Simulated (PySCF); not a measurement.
# C3H2F4 (SMILES F/C=C/C(F)(F)F) at 6 levels

We compute a comparison of 6 runs (BHLYP/6-31G*, BLYP/6-31G*, M06-2X/6-31G*, M06-L/6-31G*, PBE/6-31G*, SVWN5/6-31G*) of C3H2F4. Input form: a Python script.

Program for the calculation: PySCF 2.14.0.

1 further run of the same task is left out (set aside as unsound or not needed).

**1. The system as given**

C3H2F4: 9 atoms, total charge 0, spin state singlet. SMILES: `F/C=C/C(F)(F)F`. The coordinates come from a PBE0-D4/def2-TZVP relaxation.

Bond lengths: F1–C2 1.325 Å, C2–C3 1.319 Å, C3–C4 1.485 Å, C4–F5 1.341 Å, C4–F6 1.341 Å, C4–F7 1.339 Å, C2–H8 1.083 Å, C3–H9 1.082 Å. Some angles: F1–C2–C3 121.5°, C2–C3–C4 121.6°, C3–C4–F5 111.3°, C3–C4–F6 111.3°, C3–C4–F7 112.7°, F5–C4–F6 106.6°, F5–C4–F7 107.3°, F6–C4–F7 107.3°, F1–C2–H8 113.1°, C3–C2–H8 125.3°.

**2. The energy at BHLYP/6-31G(d) (spherical functions) (run 1)**

Contents of calc.py:

```python
from pyscf import gto, dft

molecule = gto.Mole()
molecule.atom = [
    ('F', (0.590290, -2.058840, 1.419150)),
    ('C', (0.552520, -1.156780, 0.448730)),
    ('C', (-0.245360, -0.108770, 0.511630)),
    ('C', (-0.289000, 0.902920, -0.574830)),
    ('F', (-1.519290, 1.000270, -1.099280)),
    ('F', (0.030820, 2.122030, -0.117010)),
    ('F', (0.551000, 0.620850, -1.578300)),
    ('H', (1.230340, -1.380110, -0.366320)),
    ('H', (-0.901340, 0.058430, 1.356220)),
]
molecule.basis = '6-31g*'
molecule.verbose = 3
molecule.max_memory = 1860
molecule.charge = 0
molecule.build()

mf = dft.RKS(molecule)
mf.xc = 'bhandhlyp'
mf.conv_tol = 1e-10
mf.grids.level = 5
mf.kernel()
if not mf.converged:
    mf = mf.newton().run(mf.mo_coeff, mf.mo_occ)

energy = mf.e_tot
print(f'total energy: {energy:.8f} hartree')
```

Launch:

```bash
$ OMP_NUM_THREADS=1 python calc.py
```

Output:

```text
converged SCF energy = -514.644480090613
total energy: -514.64448009 hartree
```

Run time: 31 s. Hardware: 1 thread of Arm Neoverse V2, shared host; peak memory 0.54 GiB.

**3. The energy at BLYP/6-31G(d) (spherical functions) (run 2)**

Contents of calc.py:

```python
# F/C=C/C(F)(F)F
from pyscf import gto, dft

system = gto.Mole()
system.atom = '''
F      1.115486    -3.890644     2.681805
C      1.044111    -2.185997     0.847977
C     -0.463663    -0.205546     0.966841
C     -0.546131     1.706272    -1.086271
F     -2.871042     1.890236    -2.077338
F      0.058241     4.010056    -0.221117
F      1.041239     1.173236    -2.982555
H      2.325006    -2.608030    -0.692244
H     -1.703286     0.110417     2.562884
'''
system.basis = '6-31g*'
system.verbose = 3
system.charge = 0
system.unit = 'bohr'
system.max_memory = 1860
system.build()

mf = dft.RKS(system, xc='blyp')
mf.grids.level = 5
mf.conv_tol = 1e-10
mf.kernel()
if not mf.converged:
    mf = mf.newton().run(mf.mo_coeff, mf.mo_occ)

energy = mf.e_tot
print('Final energy', energy)
```

Launch:

```bash
$ OMP_NUM_THREADS=1 python calc.py
```

Output:

```text
converged SCF energy = -514.765952277511
Final energy -514.7659522775108
```

Wall time 31 s (1 thread of Arm Neoverse V2, shared host); peak memory 0.54 GiB.

**4. The energy at M06-2X/6-31G(d) (spherical functions) (run 3)**

Contents of input.py:

```python
from pyscf import gto, dft

system = gto.M(
    atom=[
    ('F', (0.590290, -2.058840, 1.419150)),
    ('C', (0.552520, -1.156780, 0.448730)),
    ('C', (-0.245360, -0.108770, 0.511630)),
    ('C', (-0.289000, 0.902920, -0.574830)),
    ('F', (-1.519290, 1.000270, -1.099280)),
    ('F', (0.030820, 2.122030, -0.117010)),
    ('F', (0.551000, 0.620850, -1.578300)),
    ('H', (1.230340, -1.380110, -0.366320)),
    ('H', (-0.901340, 0.058430, 1.356220)),
],
    spin=0,
    max_memory=1860,
    basis='6-31g*',
    verbose=4,
)

myscf = dft.RKS(system, xc='m06-2x')
myscf.grids.level = 5
myscf.conv_tol = 1e-10
myscf.kernel()
if not myscf.converged:
    myscf = myscf.newton().run(myscf.mo_coeff, myscf.mo_occ)

etot = myscf.e_tot
print(f'total energy: {etot:.8f} hartree')
```

Launch:

```bash
$ OMP_NUM_THREADS=1 python input.py
```

Output:

```text
PySCF version 2.14.0

[... 80 lines left out ...]
converged SCF energy = -514.675357183412
total energy: -514.67535718 hartree
```

Run time: 62 s. Hardware: 1 thread of Arm Neoverse V2, shared host; peak memory 0.55 GiB.

Runs 4 to 5 aren't shown in full; the table further down has their settings and results.

**5. The energy at SVWN5/6-31G(d) (spherical functions) (run 6)**

Contents of input.xyz:

```xyz
9

F      0.590290    -2.058840     1.419150
C      0.552520    -1.156780     0.448730
C     -0.245360    -0.108770     0.511630
C     -0.289000     0.902920    -0.574830
F     -1.519290     1.000270    -1.099280
F      0.030820     2.122030    -0.117010
F      0.551000     0.620850    -1.578300
H      1.230340    -1.380110    -0.366320
H     -0.901340     0.058430     1.356220
```

Contents of input.py:

```python
from pyscf import gto, dft

mol = gto.Mole()
mol.atom = 'input.xyz'
mol.basis = '6-31g*'
mol.verbose = 3
mol.max_memory = 1860
mol.build()

mf = dft.RKS(mol, xc='svwn')
mf.grids.level = 5
mf.conv_tol = 1e-10
mf.kernel()
if not mf.converged:
    mf = mf.newton().run(mf.mo_coeff, mf.mo_occ)

e_tot = mf.e_tot
print('E = %.10f Eh' % e_tot)
```

Launch:

```bash
$ OMP_NUM_THREADS=1 python input.py
```

Output:

```text
converged SCF energy = -511.280055511427
E = -511.2800555114 Eh
```

Wall time 19 s (1 thread of Arm Neoverse V2, shared host); peak memory 0.36 GiB.

**6. The series**

| run | level | energy (Eh) | dipole moment (D) | HOMO energy (eV) | LUMO energy (eV) | wall time |
| --- | --- | --- | --- | --- | --- | --- |
| 1 | BHLYP/6-31G* (spherical functions) | -514.644480 | 1.16 | -9.43 | 1.01 | 31 s |
| 2 | BLYP/6-31G* (spherical functions) | -514.765952 | 1.07 | -6.51 | -0.90 | 31 s |
| 3 | M06-2X/6-31G* (spherical functions) | -514.675357 | 1.15 | -9.58 | 0.81 | 62 s |
| 4 | M06-L/6-31G* (spherical functions) | -514.794749 | 1.12 | -7.12 | -1.00 | 62 s |
| 5 | PBE/6-31G* (spherical functions) | -514.334618 | 1.08 | -6.71 | -1.08 | 30 s |
| 6 | SVWN5/6-31G* (spherical functions) | -511.280056 | 1.10 | -6.91 | -1.34 | 19 s |

**7. Summary of results**

| quantity | value |
| --- | --- |
| run 6: total energy | -511.28006 Eh |
| run 6: dipole moment | 1.10 D |
| run 6: HOMO energy | -6.91 eV |
| run 6: LUMO energy | -1.34 eV |
| run 6: HOMO–LUMO gap | 5.57 eV |

The dipole moment (its size) runs from 1.07 D (BLYP/6-31G*) to 1.16 D (BHLYP/6-31G*). The HOMO–LUMO gap runs from 5.57 eV (SVWN5/6-31G*) to 10.44 eV (BHLYP/6-31G*). Totals of different functionals can't be ranked against each other. All runs together took 3.9 min, the longest 62 s.
